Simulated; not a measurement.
# TlMo: the cost of one run

Program: an electronic-structure code. Level of theory: DFT PBEsol, scalar-relativistic, plane waves, PAW. These are calculated values, not measurements.

2 further runs of the same task are left out: 2 set aside as unsound or not needed. Runs told in other sessions of the task aren't counted.

**1. The system as given**

It takes space group Cmcm (No. 63, orthorhombic). The conventional cell has a = 2.893 Å, b = 7.773 Å, c = 2.894 Å, α = 90.00°, β = 90.00°, γ = 90.00°. Around Cr (site symmetry m2m) lie 7 B at 2.14 to 2.25 Å. B (site symmetry m2m) is surrounded by 2 B at 1.77 Å and 7 Cr at 2.14 to 2.25 Å.

As a file:

```
CELL_PARAMETERS angstrom
1.44669 -3.88675 0.00000
1.44669 3.88675 0.00000
0.00000 0.00000 2.89365
ATOMIC_POSITIONS crystal
Cr 0.85454 0.14546 0.75000
Cr 0.14546 0.85454 0.25000
B 0.56523 0.43477 0.75000
B 0.43477 0.56523 0.25000
```

It is the result of an earlier relaxation at this level (volume 8.14 Å³/atom; gap on the mesh: none (metal)).

**2. The substitution B → Tl, Cr → Mo**

The start of TlMo: fractional positions of relaxed CrB, cell scaled by 1.217, a guess from tabulated radii.

**3. Quick check of gap, pressure and forces (TlMo)**

Contents of input.yaml:

```yaml
crystal:
  lattice:
    - [1.7607881717, -4.7306026092, 0.0]
    - [1.7607881717, 4.7306026092, 0.0]
    - [0.0, 0.0, 3.5218956856]
  atoms:
    - { symbol: Mo, position: [0.85453756, 0.14546244, 0.75] }
    - { symbol: Mo, position: [0.14546244, 0.85453756, 0.25] }
    - { symbol: Tl, position: [0.5652300354, 0.4347699646, 0.75] }
    - { symbol: Tl, position: [0.4347699646, 0.5652300354, 0.25] }
basis:
  ecutwfc: 420
kpoints:
  mp_grid: { grid: [6, 6, 6] }
hamiltonian:
  xc: pbesol
scf:
  occupations: { method: gaussian, width: 0.1 }
output:
  forces: true
  stress: true
  eigenvalues: true
```

Run with:

```bash
dft run input.yaml --threads 1 --pin off --max-ram 2560MiB --backend cpu --events-out ev --progress --plain --runs-dir out
```

What time and memory should one allow on 1 thread of Arm Neoverse V2, shared host?

About 4.4 s, with a peak of 0.37 GiB.
